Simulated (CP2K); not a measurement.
# SiBrCl3 (bromotrichlorosilane): MP2/cc-pVDZ

Aim: the energy change on altering one bond length of SiBrCl3 (bromotrichlorosilane) at MP2/cc-pVDZ, from 2 runs. 

The calculation is run with CP2K 2026.2.

2 further runs of the same task are left out: 1 that didn't finish, 1 set aside as unsound or not needed.

## (1) The system as given

SiBrCl3 has 5 atoms, charge 0, and is taken as a singlet. As SMILES, `Cl[Si](Cl)(Cl)Br`. Geometry: relaxed at PBE0-D4/def2-TZVP.

Bond lengths: Cl1–Si2 2.023 Å, Si2–Cl3 2.023 Å, Si2–Cl4 2.023 Å, Si2–Br5 2.188 Å. Angles: Cl1–Si2–Cl3 109.3°, Cl1–Si2–Cl4 109.3°, Cl1–Si2–Br5 109.7°, Cl3–Si2–Cl4 109.3°, Cl3–Si2–Br5 109.7°, Cl4–Si2–Br5 109.7°.

## (2) A single-point energy at MP2/cc-pVDZ

File job.inp:

```
&GLOBAL
  PROJECT_NAME job
  RUN_TYPE ENERGY
  PRINT_LEVEL MEDIUM
&END GLOBAL

&FORCE_EVAL
  METHOD Quickstep
  &DFT
    BASIS_SET_FILE_NAME ./cc_pvdz.basis
    POTENTIAL_FILE_NAME POTENTIAL
    CHARGE 0
    MULTIPLICITY 1
    &QS
      METHOD GAPW
      EPS_DEFAULT 1.0E-10
    &END QS
    &MGRID
      CUTOFF 280
      REL_CUTOFF 50
      NGRIDS 4
    &END MGRID
    &POISSON
      PERIODIC NONE
      POISSON_SOLVER MULTIPOLE
    &END POISSON
    &SCF
      SCF_GUESS ATOMIC
      EPS_SCF 1.0E-07
      MAX_SCF 80
      ADDED_MOS 3
      &DIAGONALIZATION
        ALGORITHM STANDARD
      &END DIAGONALIZATION
      &MIXING
        METHOD DIRECT_P_MIXING
        ALPHA 0.4
      &END MIXING
    &END SCF
    # exchange and correlation
    &XC
      &XC_FUNCTIONAL NONE
      &END XC_FUNCTIONAL
      &HF
        FRACTION 1
        &SCREENING
          EPS_SCHWARZ 1.0E-10
          SCREEN_ON_INITIAL_P F
        &END SCREENING
        &INTERACTION_POTENTIAL
          POTENTIAL_TYPE COULOMB
        &END INTERACTION_POTENTIAL
        &MEMORY
          MAX_MEMORY 1050
        &END MEMORY
      &END HF
      # correlation from orbitals
      &WF_CORRELATION
        &MP2
          METHOD DIRECT_CANONICAL
        &END MP2
        MEMORY 900
      &END WF_CORRELATION
    &END XC
    # extra output
    &PRINT
      &MOMENTS
        PERIODIC F
        REFERENCE COM
        MAX_MOMENT 1
      &END MOMENTS
      &MO ON
        ENERGIES T
        OCCUPATION_NUMBERS T
        NDIGITS 6
        &EACH
          QS_SCF 0
        &END EACH
        ADD_LAST NUMERIC
      &END MO
      &LOWDIN ON
      &END LOWDIN
      &HIRSHFELD OFF
      &END HIRSHFELD
    &END PRINT
  &END DFT
  # structure
  &SUBSYS
    # vacuum box
    &CELL
      ABC [angstrom] 10 10.2 10.2
      PERIODIC NONE
    &END CELL
    &COORD
      Cl     3.944700     4.434200     6.717200
      Si     4.801000     4.609300     4.892400
      Cl     6.488100     3.493700     4.836400
      Cl     3.511900     3.942200     3.482800
      Br     5.292000     6.706300     4.507700
    &END COORD
    &KIND Cl
      BASIS_SET cc-pVDZ
      POTENTIAL ALL
      LEBEDEV_GRID 194
      RADIAL_GRID 100
    &END KIND
    &KIND Si
      BASIS_SET cc-pVDZ
      POTENTIAL ALL
      LEBEDEV_GRID 194
      RADIAL_GRID 100
    &END KIND
    &KIND Br
      BASIS_SET cc-pVDZ
      POTENTIAL ALL
      LEBEDEV_GRID 194
      RADIAL_GRID 100
    &END KIND
  &END SUBSYS
&END FORCE_EVAL
```

Started as:

```
$ OMP_NUM_THREADS=1 cp2k.psmp job.inp > job.out
```

The log of the run:

```text
CP2K| version string:                                       CP2K version 2026.2
[...]
 GLOBAL| Method name                                                        CP2K
[...]
 GLOBAL| Run type                                                         ENERGY
[...]
 DFT| Spin restricted Kohn-Sham (RKS) calculation                            RKS
 DFT| Multiplicity                                                             1
[...]
 DFT| Charge                                                                   0
[...]
 QS| Method:                                                                GAPW
[...]
 QS| Density cutoff [a.u.]:                                                140.0
[...]
 QS| Relative density cutoff [a.u.]:                                        25.0
[...]
                             - Atoms:                                          5
[...]
                             - Spherical basis functions:                     99
[...]
 Number of electrons:                                                        100
[...]
     1 P_Mix/Diag. 0.40E+00   93.8     1.00123872     -4240.8231180334 -4.24E+03
[...]
    17 DIIS/Diag.  0.40E-07    0.7     0.00000004     -4240.0287902629 -7.28E-12
  *** SCF run converged in    17 steps ***
[...]
  Overlap energy of the core charge distribution:               0.00000010211030
  Self energy of the core charge distribution:              -1413.31992628085686
  Core Hamiltonian energy:                                  -3034.28025174042295
  Hartree energy:                                             196.05960076232395
  Exchange-correlation energy:                                  0.00000000000000
  Hartree-Fock Exchange energy:                              -192.86773469935588
[...]
                     Mulliken Population Analysis
 #  Atom  Element  Kind  Atomic population                           Net charge
       1     Cl       1         17.216573                             -0.216573
       2     Si       2         13.149600                              0.850400
       3     Cl       1         17.217285                             -0.217285
       4     Cl       1         17.217732                             -0.217732
       5     Br       3         35.198811                             -0.198811
 # Total charge                            100.000000                 -0.000000
[...]
  Dipole moment [Debye]
    X=  0.4035025E-01 Y=  0.1707502E+00 Z= -0.1903791E-01  Total=      0.1764829
[...]
 ENERGY| Total FORCE_EVAL ( QS ) energy [hartree]          -4240.679072901139989
[...]
```

Wall time 3.9 min (1 thread of Arm Neoverse N1, shared host); peak memory 0.79 GiB.

## (3) The distorted shape

File qs.inp:

```
&GLOBAL
  PROJECT_NAME qs
  RUN_TYPE ENERGY
  PRINT_LEVEL MEDIUM
&END GLOBAL
&FORCE_EVAL
  METHOD QS
  &DFT
    BASIS_SET_FILE_NAME ./cc_pvdz.basis
    POTENTIAL_FILE_NAME POTENTIAL
    &QS
      METHOD GAPW
      EPS_DEFAULT 1.0E-10
    &END QS
    &MGRID
      CUTOFF 280
      REL_CUTOFF 50
      NGRIDS 4
    &END MGRID
    &POISSON
      PERIODIC NONE
      POISSON_SOLVER MULTIPOLE
    &END POISSON
    &SCF
      SCF_GUESS ATOMIC
      EPS_SCF 1.0E-07
      MAX_SCF 150
      ADDED_MOS 5
      &DIAGONALIZATION
        ALGORITHM STANDARD
      &END DIAGONALIZATION
      &MIXING
        METHOD DIRECT_P_MIXING
        ALPHA 0.4
      &END MIXING
    &END SCF
    &XC
      &XC_FUNCTIONAL NONE
      &END XC_FUNCTIONAL
      &HF
        FRACTION 1
        &SCREENING
          EPS_SCHWARZ 1.0E-10
        &END SCREENING
        &MEMORY
          MAX_MEMORY 1050
        &END MEMORY
      &END HF
      &WF_CORRELATION
        &MP2
          METHOD DIRECT_CANONICAL
        &END MP2
        MEMORY 900
      &END WF_CORRELATION
    &END XC
    &PRINT
      &MOMENTS
        PERIODIC F
        REFERENCE COM
        MAX_MOMENT 1
      &END MOMENTS
      &MO ON
        ENERGIES T
        OCCUPATION_NUMBERS T
        NDIGITS 6
        &EACH
          QS_SCF 0
        &END EACH
        ADD_LAST NUMERIC
      &END MO
      &LOWDIN ON
      &END LOWDIN
      &HIRSHFELD OFF
      &END HIRSHFELD
    &END PRINT
  &END DFT
  &SUBSYS
    &CELL
      ABC 12 11.6 10.2
      PERIODIC NONE
    &END CELL
    &COORD
      Cl    -2.877418     1.121018     1.888800
      Si    -2.021118     1.296118     0.064000
      Cl     1.690500    -1.158200    -0.059200
      Cl    -3.310218     0.629018    -1.345600
      Br    -1.530118     3.393118    -0.320700
    &END COORD
    &TOPOLOGY
      &CENTER_COORDINATES
      &END CENTER_COORDINATES
    &END TOPOLOGY
    &KIND Cl
      BASIS_SET cc-pVDZ
      POTENTIAL ALL
      LEBEDEV_GRID 194
      RADIAL_GRID 100
    &END KIND
    &KIND Si
      BASIS_SET cc-pVDZ
      POTENTIAL ALL
      LEBEDEV_GRID 194
      RADIAL_GRID 100
    &END KIND
    &KIND Br
      BASIS_SET cc-pVDZ
      POTENTIAL ALL
      LEBEDEV_GRID 194
      RADIAL_GRID 100
    &END KIND
  &END SUBSYS
&END FORCE_EVAL
```

Started as:

```
$ OMP_NUM_THREADS=1 cp2k.psmp -i qs.inp > qs.out 2>&1
```

The log of the run:

```text
CP2K| version string:                                       CP2K version 2026.2
[...]
 GLOBAL| Method name                                                        CP2K
[...]
 GLOBAL| Run type                                                         ENERGY
[...]
 DFT| Spin restricted Kohn-Sham (RKS) calculation                            RKS
 DFT| Multiplicity                                                             1
[...]
 DFT| Charge                                                                   0
[...]
 QS| Method:                                                                GAPW
[...]
 QS| Density cutoff [a.u.]:                                                140.0
[...]
 QS| Relative density cutoff [a.u.]:                                        25.0
[...]
                             - Atoms:                                          5
[...]
                             - Spherical basis functions:                     99
[...]
 Number of electrons:                                                        100
[...]
     1 P_Mix/Diag. 0.40E+00   82.2     1.02518732     -4240.2431403099 -4.24E+03
[...]
    27 DIIS/Diag.  0.17E-07    0.9     0.00000010     -4239.8041167751  9.09E-13
  *** SCF run converged in    27 steps ***
[...]
  Overlap energy of the core charge distribution:               0.00000008936128
  Self energy of the core charge distribution:              -1413.31992628085686
  Core Hamiltonian energy:                                  -3034.60170140297441
  Hartree energy:                                             196.43405684374704
  Exchange-correlation energy:                                  0.00000000000000
  Hartree-Fock Exchange energy:                              -192.61973368108181
[...]
                     Mulliken Population Analysis
 #  Atom  Element  Kind  Atomic population                           Net charge
       1     Cl       1         17.109197                             -0.109197
       2     Si       2         13.149410                              0.850590
       3     Cl       1         17.577996                             -0.577996
       4     Cl       1         17.108503                             -0.108503
       5     Br       3         35.054894                             -0.054894
 # Total charge                            100.000000                 -0.000000
[...]
  Dipole moment [Debye]
    X= -0.9516471E+01 Y=  0.6904949E+01 Z=  0.2403859E+00  Total=     11.7600737
[...]
 ENERGY| Total FORCE_EVAL ( QS ) energy [hartree]          -4240.485066480598107
[...]
```

It took 3.6 min on 1 thread of Arm Neoverse N1, shared host; peak memory 0.94 GiB.

## (4) Summary of results

Level: MP2/cc-pVDZ.

```
                                                                quantity           value
                                               first shape: total energy  -4240.67907 Eh
    first shape: dipole moment (of the density that the program reports)          0.18 D
                        first shape: HOMO energy (Hartree–Fock orbitals)       -12.06 eV
                        first shape: LUMO energy (Hartree–Fock orbitals)         3.16 eV
                      first shape: HOMO–LUMO gap (Hartree–Fock orbitals)        15.22 eV
                                         first shape: correlation energy      -650.3 mEh
                                           distorted shape: total energy  -4240.48507 Eh
distorted shape: dipole moment (of the density that the program reports)         11.76 D
                    distorted shape: HOMO energy (Hartree–Fock orbitals)        -8.23 eV
                    distorted shape: LUMO energy (Hartree–Fock orbitals)        -3.75 eV
                  distorted shape: HOMO–LUMO gap (Hartree–Fock orbitals)         4.48 eV
                                     distorted shape: correlation energy      -680.9 mEh
     energy change with the Si2–Cl3 bond stretched from 2.023 to 4.451 Å        5.279 eV
```

In words: One bond (distorted shape) is far stretched, which a spin-restricted single reference describes badly; perturbation theory on it can break down and give far too much correlation. With the Si2–Cl3 bond stretched from 2.023 to 4.451 Å the energy rises by 5.28 eV (509 kJ/mol). The first shape isn't relaxed at this level, so the change isn't measured from a minimum. A restricted reference can't describe the breaking bond well at this length.
